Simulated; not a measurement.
# BaC2: a trial structure relaxed, part 2 of 4

Where does this trial cell of BaC2 go when cell and atoms are let free?

DFT PBE, scalar-relativistic, plane waves, PAW. The steps go on from the part before.

### 4 Rough relaxation on the coarse mesh

Input file input.yaml:

```yaml
crystal:
  lattice:
    - [1.92190745, -2.80229951, 0.0]
    - [1.92190745, 2.80229951, 0.0]
    - [0.0, 0.0, 6.28271759]
  atoms:
    - { symbol: Ba, position: [0.0, 0.0, 0.0] }
    - { symbol: C, position: [0.0, 0.0, 0.34293627] }
    - { symbol: C, position: [0.0, 0.0, 0.65706373] }
basis:
  ecutwfc: 420
kpoints:
  mp_grid: { grid: [6, 6, 4] }
hamiltonian:
  xc: pbe
scf:
  occupations: { method: gaussian, width: 0.1 }
  lower_state_search: "off"
output:
  forces: true
  stress: true
  eigenvalues: true
relax:
  adjacent_minimum: "off"
  f_tol: 0.04
  max_steps: 70
  cell: { stress_tol: 0.4 }
```

The run is started by

```
dft run input.yaml --threads 1 --pin off --max-ram 2560MiB --backend cpu --events-out ev --progress --plain --runs-dir out
```

What it wrote:

```text
Warning: RAYON_NUM_THREADS=1 ignored (pool sized by the plan → 1); use --threads N
Engine: dft, aarch64-unknown-linux-gnu
Pseudopotentials: kind: paw
Pseudopotential: Ba, paw, valence charge 10, recommended cutoff 420 eV (normal), Ba.paw
Pseudopotential: C, paw, valence charge 4, recommended cutoff 420 eV (normal), C.paw
Functional definition: PBE
  parameter kappa = 0.804
  parameter beta = 0.06672455060314922
  exchange = pbe_x(kappa = kappa, mu = beta*pi^2/3)
  correlation = pbe_c(beta = beta)
Crystal: 3 atoms, lattice volume = 67.674 Å³
Basis set: ecut = 420 eV, 1323 PW (Γ), exchange–correlation on 48×48×90 points (8 copies of the dense FFT grid, shifted against one another)
Bands: 13, of which v1, the nominal top of the filled ones, is band 9 counted from 1 (8 counted from 0)
Symmetry: 8 space group operations
Space group: Cmmm (ITA 65), of the structure as read, at distance tolerance 4.1e-5 Å
k-points: 39 of 144
Non-local potential: Ba, projectors of the file, l = 0: 3, l = 1: 2, l = 2: 2, l = 3: 2
Non-local potential: C, projectors of the file, l = 0: 2, l = 1: 2, l = 2: 1
PAW form: soft (Blöchl's): semilocal exchange-correlation on the pseudo side does not see the compensation charge
PAW one-centre angular grid: Ba, 194 points (default); XC on 64 Gauss nodes
PAW one-centre angular grid: C, 110 points (default); XC on 64 Gauss nodes
Initial density: superposition of atomic densities (neutral atoms: chi_scale 0, normalization atom), corrected by the library's trained network
Initial wavefunctions: pseudopotential atomic-orbital guess
Functional: x = pbe(κ = 0.804, μ = 0.2195149727645171), c = pbe(β = 0.06672455060314922)
SCF iter   1: F=—  HF=-6440.113047 eV  |F-HF|=—  |Δ(HF+E_count)|=         —  Δρ=2.58e-2  dr2=1.45e0  ethr=1.77e-3  ⟨swp⟩=7.3  Hψ=3881  notcnv=0
preconditioner: auto → LDOS  [metal: Δε(μ)=0.009 eV  Ē_g=9.139 eV  σ=0.100 eV  W_gap=0.05  n_scr=8 (ndim 8)  ℏωp=18.1 eV  f_vac=0.013  D(μ)=3.20/eV (n_scr^D=30)  β→1.0]
SCF iter   2: F=—  HF=-6439.870879 eV  |F-HF|=—  |Δ(HF+E_count)|=   2.42e-1  Δρ=1.30e-2  dr2=9.79e-2  ethr=1.77e-3  ⟨swp⟩=2.9  Hψ=1235  notcnv=0  defer=7
preconditioner: auto → none  [metal: Δε(μ)=0.032 eV  Ē_g=9.027 eV  σ=0.100 eV  W_gap=0.18  n_scr=8 (ndim 8)  ℏωp=18.1 eV  f_vac=0.000  D(μ)=2.64/eV (n_scr^D=22)  β→0.5]
SCF iter   3: F=—  HF=-6439.871532 eV  |F-HF|=—  |Δ(HF+E_count)|=   6.52e-4  Δρ=9.54e-3  dr2=2.33e-1  ethr=5.44e-4  ⟨swp⟩=2.4  Hψ=992  notcnv=0  defer=6  recentre
SCF iter   4: F=—  HF=-6439.848986 eV  |F-HF|=—  |Δ(HF+E_count)|=   2.25e-2  Δρ=2.51e-3  dr2=1.07e-2  ethr=5.44e-4  ⟨swp⟩=2.3  Hψ=847  notcnv=0  defer=5
SCF iter   5: F=—  HF=-6439.850068 eV  |F-HF|=—  |Δ(HF+E_count)|=   1.08e-3  Δρ=1.44e-3  dr2=5.63e-3  ethr=5.97e-5  ⟨swp⟩=2.2  Hψ=740  notcnv=0  defer=5
SCF iter   6: F=—  HF=-6439.849542 eV  |F-HF|=—  |Δ(HF+E_count)|=   5.26e-4  Δρ=6.93e-4  dr2=1.42e-3  ethr=3.13e-5  ⟨swp⟩=1.0  Hψ=509  notcnv=0  defer=5
SCF iter   7: F=—  HF=-6439.849379 eV  |F-HF|=—  |Δ(HF+E_count)|=   1.63e-4  Δρ=2.23e-4  dr2=1.40e-4  ethr=7.88e-6  ⟨swp⟩=1.0  Hψ=501  notcnv=0  defer=5
SCF iter   8: F=—  HF=-6439.849364 eV  |F-HF|=—  |Δ(HF+E_count)|=   1.53e-5  Δρ=4.53e-5  dr2=6.30e-6  ethr=7.79e-7  ⟨swp⟩=1.2  Hψ=519  notcnv=0  defer=5
SCF iter   9: F=—  HF=-6439.849346 eV  |F-HF|=—  |Δ(HF+E_count)|=   1.81e-5  Δρ=1.10e-5  dr2=2.83e-7  ethr=3.50e-8  ⟨swp⟩=1.7  Hψ=601  notcnv=0  defer=5
SCF iter  10: F=-6439.849346 eV  HF=-6439.849346 eV  |F-HF|=4.02e-9  |Δ(HF+E_count)|=   1.74e-8  Δρ=1.27e-6  dr2=4.53e-9  ethr=5.56e-10  ⟨swp⟩=6.0  Hψ=2643  notcnv=0
SCF 1 converged in 10 iterations: F = -6439.849346 eV  dr2 = 4.53e-9
relax step   1: F+E_penalty+E_count = -6439.84934554 eV  Δ(F+E_penalty+E_count) = +0.000e0 eV  max|allowed force component| = 7.341e0 eV/Å  Δτ_max = 0.0000 Å  P = +5.955 GPa  Ω = 67.674 Å³  (10 SCF iters, dr2 threshold 1.00e-7 eV, accepted)
[... from here on, the SCF cycles and remarks between the steps are left out ...]
relax step   2: F+E_penalty+E_count = -6443.31882423 eV  Δ(F+E_penalty+E_count) = -3.469e0 eV  max|allowed force component| = 1.017e1 eV/Å  Δτ_max = 0.1947 Å  P = +0.961 GPa  Ω = 69.295 Å³  energy of the carried Pulay correction = -1.258e-3 eV  (10 SCF iters, dr2 threshold 3.00e-7 eV, accepted)
relax step   3: F+E_penalty+E_count = -6445.67728666 eV  Δ(F+E_penalty+E_count) = -2.358e0 eV  max|allowed force component| = 5.041e0 eV/Å  Δτ_max = 0.1950 Å  P = +11.840 GPa  Ω = 69.263 Å³  energy of the carried Pulay correction = -1.234e-3 eV  (12 SCF iters, dr2 threshold 3.00e-7 eV, accepted)
relax step   4: F+E_penalty+E_count = -6445.99498707 eV  Δ(F+E_penalty+E_count) = -3.177e-1 eV  max|allowed force component| = 4.224e0 eV/Å  Δτ_max = 0.0454 Å  P = +1.040 GPa  Ω = 78.883 Å³  energy of the carried Pulay correction = -8.138e-3 eV  (11 SCF iters, dr2 threshold 3.00e-7 eV, accepted)
relax step   5: F+E_penalty+E_count = -6446.41106388 eV  Δ(F+E_penalty+E_count) = -4.161e-1 eV  max|allowed force component| = 2.218e-2 eV/Å  Δτ_max = 0.0363 Å  P = +2.095 GPa  Ω = 86.232 Å³  energy of the carried Pulay correction = -1.284e-2 eV  (12 SCF iters, dr2 threshold 3.00e-7 eV, accepted)
relax step   6: F+E_penalty+E_count = -6446.64882806 eV  Δ(F+E_penalty+E_count) = -2.378e-1 eV  max|allowed force component| = 6.068e-1 eV/Å  Δτ_max = 0.0058 Å  P = +2.784 GPa  Ω = 91.125 Å³  energy of the carried Pulay correction = -1.573e-2 eV  (7 SCF iters, dr2 threshold 3.00e-7 eV, accepted)
relax step   7: F+E_penalty+E_count = -6446.79011568 eV  Δ(F+E_penalty+E_count) = -1.413e-1 eV  max|allowed force component| = 1.742e-1 eV/Å  Δτ_max = 0.0081 Å  P = +1.834 GPa  Ω = 97.379 Å³  energy of the carried Pulay correction = -1.918e-2 eV  (6 SCF iters, dr2 threshold 3.00e-7 eV, accepted)
relax step   8: F+E_penalty+E_count = -6446.86073934 eV  Δ(F+E_penalty+E_count) = -7.062e-2 eV  max|allowed force component| = 4.460e-2 eV/Å  Δτ_max = 0.0036 Å  P = +0.356 GPa  Ω = 104.846 Å³  energy of the carried Pulay correction = -2.298e-2 eV  (5 SCF iters, dr2 threshold 3.00e-7 eV, accepted)
relax step   9: F+E_penalty+E_count = -6446.86741530 eV  Δ(F+E_penalty+E_count) = -6.676e-3 eV  max|allowed force component| = 5.908e-2 eV/Å  Δτ_max = 0.0007 Å  P = -0.153 GPa  Ω = 109.707 Å³  energy of the carried Pulay correction = -2.529e-2 eV  (6 SCF iters, dr2 threshold 3.00e-7 eV, accepted)
relax step  10: F+E_penalty+E_count = -6446.86972671 eV  Δ(F+E_penalty+E_count) = -2.311e-3 eV  max|allowed force component| = 4.392e-3 eV/Å  Δτ_max = 0.0002 Å  P = +0.007 GPa  Ω = 108.295 Å³  energy of the carried Pulay correction = -2.463e-2 eV  (5 SCF iters, dr2 threshold 3.00e-7 eV, accepted)
relax step  11: F+E_penalty+E_count = -6447.18935543 eV  Δ(F+E_penalty+E_count) = -3.196e-1 eV  max|allowed force component| = 1.956e-1 eV/Å  Δτ_max = 0.0000 Å  P = +2.199 GPa  Ω = 108.295 Å³  stress off target by 3.35e0 GPa  SCF on the basis re-selected at this cell (its energy is not comparable with the rows above)  (8 SCF iters)
relax step  12: F+E_penalty+E_count = -6447.31123689 eV  Δ(F+E_penalty+E_count) = -1.219e-1 eV  max|allowed force component| = 1.124e-1 eV/Å  Δτ_max = 0.0039 Å  P = +1.442 GPa  Ω = 116.585 Å³  energy of the carried Pulay correction = -6.466e-3 eV  (6 SCF iters, dr2 threshold 3.00e-7 eV, accepted)
relax step  13: F+E_penalty+E_count = -6447.40753768 eV  Δ(F+E_penalty+E_count) = -9.630e-2 eV  max|allowed force component| = 5.795e-2 eV/Å  Δτ_max = 0.0003 Å  P = +1.332 GPa  Ω = 124.445 Å³  energy of the carried Pulay correction = -1.592e-2 eV  (7 SCF iters, dr2 threshold 3.00e-7 eV, accepted)
relax step  14: F+E_penalty+E_count = -6447.47986543 eV  Δ(F+E_penalty+E_count) = -7.233e-2 eV  max|allowed force component| = 1.141e-1 eV/Å  Δτ_max = 0.0039 Å  P = +0.745 GPa  Ω = 133.791 Å³  energy of the carried Pulay correction = -2.706e-2 eV  (6 SCF iters, dr2 threshold 3.00e-7 eV, accepted)
relax step  15: F+E_penalty+E_count = -6447.53362998 eV  Δ(F+E_penalty+E_count) = -5.376e-2 eV  max|allowed force component| = 8.377e-2 eV/Å  Δτ_max = 0.0007 Å  P = +0.516 GPa  Ω = 143.385 Å³  energy of the carried Pulay correction = -3.730e-2 eV  (7 SCF iters, dr2 threshold 3.00e-7 eV, accepted)
relax step  16: F+E_penalty+E_count = -6447.55766702 eV  Δ(F+E_penalty+E_count) = -2.404e-2 eV  max|allowed force component| = 4.194e-2 eV/Å  Δτ_max = 0.0001 Å  P = +0.182 GPa  Ω = 153.247 Å³  energy of the carried Pulay correction = -4.672e-2 eV  (7 SCF iters, dr2 threshold 3.00e-7 eV, accepted)
relax step  17: F+E_penalty+E_count = -6447.55748484 eV  Δ(F+E_penalty+E_count) = +1.822e-4 eV  max|allowed force component| = 1.047e-3 eV/Å  Δτ_max = 0.0005 Å  P = -0.015 GPa  Ω = 159.517 Å³  energy of the carried Pulay correction = -5.221e-2 eV  (7 SCF iters, dr2 threshold 1.10e-7 eV, accepted)
relax step  18: F+E_penalty+E_count = -6447.73899630 eV  Δ(F+E_penalty+E_count) = -1.815e-1 eV  max|allowed force component| = 1.158e-1 eV/Å  Δτ_max = 0.0000 Å  P = +0.843 GPa  Ω = 159.517 Å³  stress off target by 1.24e0 GPa  SCF on the basis re-selected at this cell (its energy is not comparable with the rows above)  (8 SCF iters)
relax step  19: F+E_penalty+E_count = -6447.80044414 eV  Δ(F+E_penalty+E_count) = -6.145e-2 eV  max|allowed force component| = 4.264e-2 eV/Å  Δτ_max = 0.0040 Å  P = +0.544 GPa  Ω = 170.517 Å³  energy of the carried Pulay correction = -5.598e-3 eV  (6 SCF iters, dr2 threshold 3.00e-7 eV, accepted)
relax step  20: F+E_penalty+E_count = -6447.85064982 eV  Δ(F+E_penalty+E_count) = -5.021e-2 eV  max|allowed force component| = 1.654e-1 eV/Å  Δτ_max = 0.0048 Å  P = +0.846 GPa  Ω = 179.360 Å³  energy of the carried Pulay correction = -1.240e-2 eV  (6 SCF iters, dr2 threshold 3.00e-7 eV, accepted)
relax step  21: F+E_penalty+E_count = -6447.89148349 eV  Δ(F+E_penalty+E_count) = -4.083e-2 eV  max|allowed force component| = 1.601e-1 eV/Å  Δτ_max = 0.0078 Å  P = +0.239 GPa  Ω = 192.356 Å³  energy of the carried Pulay correction = -2.311e-2 eV  (7 SCF iters, dr2 threshold 3.00e-7 eV, accepted)
relax step  22: F+E_penalty+E_count = -6447.92150729 eV  Δ(F+E_penalty+E_count) = -3.002e-2 eV  max|allowed force component| = 1.007e-1 eV/Å  Δτ_max = 0.0010 Å  P = +0.152 GPa  Ω = 203.842 Å³  energy of the carried Pulay correction = -3.168e-2 eV  (8 SCF iters, dr2 threshold 3.00e-7 eV, accepted)
relax step  23: F+E_penalty+E_count = -6447.93083514 eV  Δ(F+E_penalty+E_count) = -9.328e-3 eV  max|allowed force component| = 5.589e-2 eV/Å  Δτ_max = 0.0008 Å  P = +0.028 GPa  Ω = 215.530 Å³  energy of the carried Pulay correction = -3.963e-2 eV  (8 SCF iters, dr2 threshold 3.00e-7 eV, accepted)
relax step  24: F+E_penalty+E_count = -6447.92975094 eV  Δ(F+E_penalty+E_count) = +1.084e-3 eV  max|allowed force component| = 5.283e-3 eV/Å  Δτ_max = 0.0007 Å  P = -0.001 GPa  Ω = 218.713 Å³  energy of the carried Pulay correction = -4.167e-2 eV  (5 SCF iters, dr2 threshold 1.95e-7 eV, accepted)
relax step  25: F+E_penalty+E_count = -6448.03438691 eV  Δ(F+E_penalty+E_count) = -1.046e-1 eV  max|allowed force component| = 6.073e-2 eV/Å  Δτ_max = 0.0000 Å  P = +0.380 GPa  Ω = 218.713 Å³  stress off target by 5.61e-1 GPa  SCF on the basis re-selected at this cell (its energy is not comparable with the rows above)  (6 SCF iters)
relax step  26: F+E_penalty+E_count = -6448.06367907 eV  Δ(F+E_penalty+E_count) = -2.929e-2 eV  max|allowed force component| = 2.925e-2 eV/Å  Δτ_max = 0.0011 Å  P = +0.295 GPa  Ω = 230.234 Å³  energy of the carried Pulay correction = -4.066e-3 eV  (8 SCF iters, dr2 threshold 3.00e-7 eV, accepted)
relax step  27: F+E_penalty+E_count = -6448.08647606 eV  Δ(F+E_penalty+E_count) = -2.280e-2 eV  max|allowed force component| = 2.840e-2 eV/Å  Δτ_max = 0.0002 Å  P = +0.264 GPa  Ω = 242.211 Å³  energy of the carried Pulay correction = -1.012e-2 eV  (7 SCF iters, dr2 threshold 3.00e-7 eV, accepted)
relax step  28: F+E_penalty+E_count = -6448.09952430 eV  Δ(F+E_penalty+E_count) = -1.305e-2 eV  max|allowed force component| = 8.074e-2 eV/Å  Δτ_max = 0.0031 Å  P = +0.059 GPa  Ω = 255.614 Å³  energy of the carried Pulay correction = -1.850e-2 eV  (9 SCF iters, accepted)
relax step  29: F+E_penalty+E_count = -6448.10669700 eV  Δ(F+E_penalty+E_count) = -7.173e-3 eV  max|allowed force component| = 5.016e-2 eV/Å  Δτ_max = 0.0009 Å  P = +0.032 GPa  Ω = 267.929 Å³  energy of the carried Pulay correction = -2.567e-2 eV  (7 SCF iters, dr2 threshold 3.00e-7 eV, accepted)
relax step  30: F+E_penalty+E_count = -6448.10358425 eV  Δ(F+E_penalty+E_count) = +3.113e-3 eV  max|allowed force component| = 1.208e-2 eV/Å  Δτ_max = 0.0009 Å  P = -0.012 GPa  Ω = 280.489 Å³  energy of the carried Pulay correction = -3.246e-2 eV  (8 SCF iters, dr2 threshold 1.57e-7 eV, accepted)
relax step  31: F+E_penalty+E_count = -6448.16363795 eV  Δ(F+E_penalty+E_count) = -6.005e-2 eV  max|allowed force component| = 2.657e-2 eV/Å  Δτ_max = 0.0000 Å  P = +0.154 GPa  Ω = 280.489 Å³  stress off target by 2.26e-1 GPa  SCF on the basis re-selected at this cell (its energy is not comparable with the rows above)  (6 SCF iters)
basis re-selected at this cell: Δ(F+E_penalty+E_count) = -6.005e-2 eV, ΔP = +0.166 GPa vs the last step (what re-selecting the basis moved, of the pressure what is left beyond the Pulay correction that the steps carried, after the strain that the cell walked since its last selection, with what the two solves' SCF thresholds leave and, on support functions, any second-order correction that the steps lacked; it is no measure of the basis error at this ecutwfc). The dense FFT grid was sized anew with the basis: this SCF ran on 48×48×45 points, the steps before it on 45×45×45, so part of this shift can come from that change (see relax.cell in the input reference). This SCF's stress stands 2.26e-1 GPa from its target on what of the cell is left free (relax.cell.stress_tol is 4.00e-1 GPa) and its largest allowed force component is 2.66e-2 eV/Å (relax.f_tol is 4.00e-2 eV/Å): within both
SCF converged after 6 iterations
Free energy (F): -6448.163638 eV
Harris-Foulkes:  -6448.163638 eV  (|F-HF|=8.19e-12)
Internal energy: -6448.163638 eV  (E = F + TS)
E sigma→0 (E₀):  -6448.163638 eV
Fermi energy:    -0.529967 eV
--- Per-component energies (eV) ---
  E_band       = -191.450554
  E_kinetic    = 338.860880
  E_local      = -1440.310438  (includes V_loc(G=0)·N_el)
  E_nonlocal   = 113.328539
  E_hartree    = 547.404839
  E_xc         = -261.193368
  E_vxc        = -250.217945  (∫ρ·V_xc dr)
  E_paw        = -5423.422461  (= ΣΔE_a)
  E_vpaw       = -47.921140  (= ΣTr[D̂ρ^β])
  E_aug_tail   = 0.000011  (compensation charges beyond the density's cutoff)
  E_ewald      = -322.831640
  E_smearing   = -0.000000  (= −TS)
  E_closure    = -0.000000  (closes the sum)
  Σ components = -6448.163638   (vs F -6448.163638, Δ=0.00e0)
--- Forces (eV/Å), atoms counted from 1 ---
  atom   1  Ba    -0.00000000     0.00000000     0.00000000
  atom   2  C      0.00000000     0.00000000     0.02657047
  atom   3  C      0.00000000     0.00000000    -0.02657047
  max |Σ_I F_I| component: 3.47e-18 eV/Å
--- Stress (GPa, compression-positive) ---
        0.190779       0.000000      -0.000000
        0.000000       0.226266       0.000000
       -0.000000       0.000000       0.045473
  P = ⅓ Tr σ = 0.1542 GPa (1.542 kbar)
--- Band table (eV; the first three rows and the last of 39) ---
  k-point 0: bands = ["-29.4068", "-14.8217", "-14.8200", "-14.3464", "-12.5714", "-3.4987", "-2.5923", "-1.8176", "-1.8078", "-0.1291", "1.2558", "1.4455", "1.4664"]
  k-point 1: bands = ["-29.4067", "-14.8214", "-14.8197", "-14.4081", "-12.4479", "-4.3450", "-1.9241", "-1.9143", "-1.6176", "-0.0461", "1.2839", "1.4681", "1.9709"]
  k-point 2: bands = ["-29.4067", "-14.8210", "-14.8193", "-14.4639", "-12.3276", "-4.8164", "-2.0183", "-2.0086", "-0.9985", "0.0367", "1.3132", "1.4917", "2.3831"]
  k-point 38: bands = ["-29.4066", "-14.8228", "-14.8200", "-14.4637", "-12.3273", "-4.8113", "-2.0698", "-2.0370", "-0.9631", "0.8648", "1.5440", "1.6032", "1.7800"]
--- Relaxed structure (27 steps of the walk, 27 accepted, 4 SCFs on fresh bases) ---
  F+E_penalty+E_count = -6448.16363795 eV   max|allowed force component| = 2.657e-2 eV/Å   (the final SCF, on the basis selected at the relaxed cell)
  cell:  # Å, volume = 280.4893 Å³
    - [3.7043684654856763, -5.766289844600947, -1.137032425016865e-33]
    - [3.7043684654856763, 5.766289844600947, -2.9332265404975402e-33]
    - [-7.618005843243387e-33, -2.0135214533839974e-33, 6.565618979272255]
  atoms:
    - { symbol: Ba, position: [7.899605608632037e-33, 7.899605608632037e-33, 5.737918618612145e-19] }
    - { symbol: C, position: [-4.7361376203663084e-33, -4.736137620366308e-33, 0.40386476017262823] }
    - { symbol: C, position: [-3.1634679882657266e-33, -3.163467988265726e-33, 0.5961352398273718] }
```

Wall time 3.5 min (1 thread of Arm Neoverse V1, shared host); peak memory 0.51 GiB.

The steps of the relaxation:

| step | E - E(step 1) (eV/cell) | largest force component (eV/Å) | pressure (GPa) | volume (Å³) |
| --- | --- | --- | --- | --- |
| 1 | 0.0000 | 7.3415 | 5.95 | 67.67 |
| 2 | -3.4695 | 10.1678 | 0.96 | 69.29 |
| 3 | -5.8279 | 5.0407 | 11.84 | 69.26 |
| 4 | -6.1456 | 4.2245 | 1.04 | 78.88 |
| 5 | -6.5617 | 0.0222 | 2.09 | 86.23 |
| 6 | -6.7995 | 0.6068 | 2.78 | 91.12 |
| 7 | -6.9408 | 0.1742 | 1.83 | 97.38 |
| 8 | -7.0114 | 0.0446 | 0.36 | 104.85 |
| 9 | -7.0181 | 0.0591 | -0.15 | 109.71 |
| 10 | -7.0204 | 0.0044 | 0.01 | 108.30 |
| 11 | -7.3400 | 0.1956 | 2.20 | 108.30 |
| 12 | -7.4619 | 0.1124 | 1.44 | 116.59 |
| 13 | -7.5582 | 0.0579 | 1.33 | 124.45 |
| 14 | -7.6305 | 0.1141 | 0.75 | 133.79 |
| 15 | -7.6843 | 0.0838 | 0.52 | 143.39 |
| 16 | -7.7083 | 0.0419 | 0.18 | 153.25 |
| 17 | -7.7081 | 0.0010 | -0.02 | 159.52 |
| 18 | -7.8897 | 0.1158 | 0.84 | 159.52 |
| 19 | -7.9511 | 0.0426 | 0.54 | 170.52 |
| 20 | -8.0013 | 0.1654 | 0.85 | 179.36 |
| 21 | -8.0421 | 0.1601 | 0.24 | 192.36 |
| 22 | -8.0722 | 0.1007 | 0.15 | 203.84 |
| 23 | -8.0815 | 0.0559 | 0.03 | 215.53 |
| 24 | -8.0804 | 0.0053 | 0.00 | 218.71 |
| 25 | -8.1850 | 0.0607 | 0.38 | 218.71 |
| 26 | -8.2143 | 0.0292 | 0.29 | 230.23 |
| 27 | -8.2371 | 0.0284 | 0.26 | 242.21 |
| 28 | -8.2502 | 0.0807 | 0.06 | 255.61 |
| 29 | -8.2574 | 0.0502 | 0.03 | 267.93 |
| 30 | -8.2542 | 0.0121 | -0.01 | 280.49 |
| 31 | -8.3143 | 0.0266 | 0.15 | 280.49 |

Step 1 is the start. Steps 11, 18, 25, 31 each repeat the geometry before them on a plane-wave basis chosen anew, so the energy can jump there without any move. The walk judges its steps with a correction for the finite basis (Pulay term) that this column leaves out, so accepted steps can climb here and lower ones be refused.

Lengths and angles in the start's conventional setting:

|  | before | after | change |
| --- | --- | --- | --- |
| a (Å) | 3.844 | 7.409 | +92.7 % |
| b (Å) | 5.605 | 11.533 | +105.8 % |
| c (Å) | 6.283 | 6.566 | +4.5 % |
| volume (Å³/atom) | 22.56 | 93.50 | +314.5 % |
| shortest distance (Å) | 1.974 | 1.262 | -36.0 % |
| space group (0.01 Å) | Cmmm | Cmmm | same |

The run keeps the 8 symmetry operations of the start, so it could not have lowered the symmetry.

(Continued in part 3 of 4.)
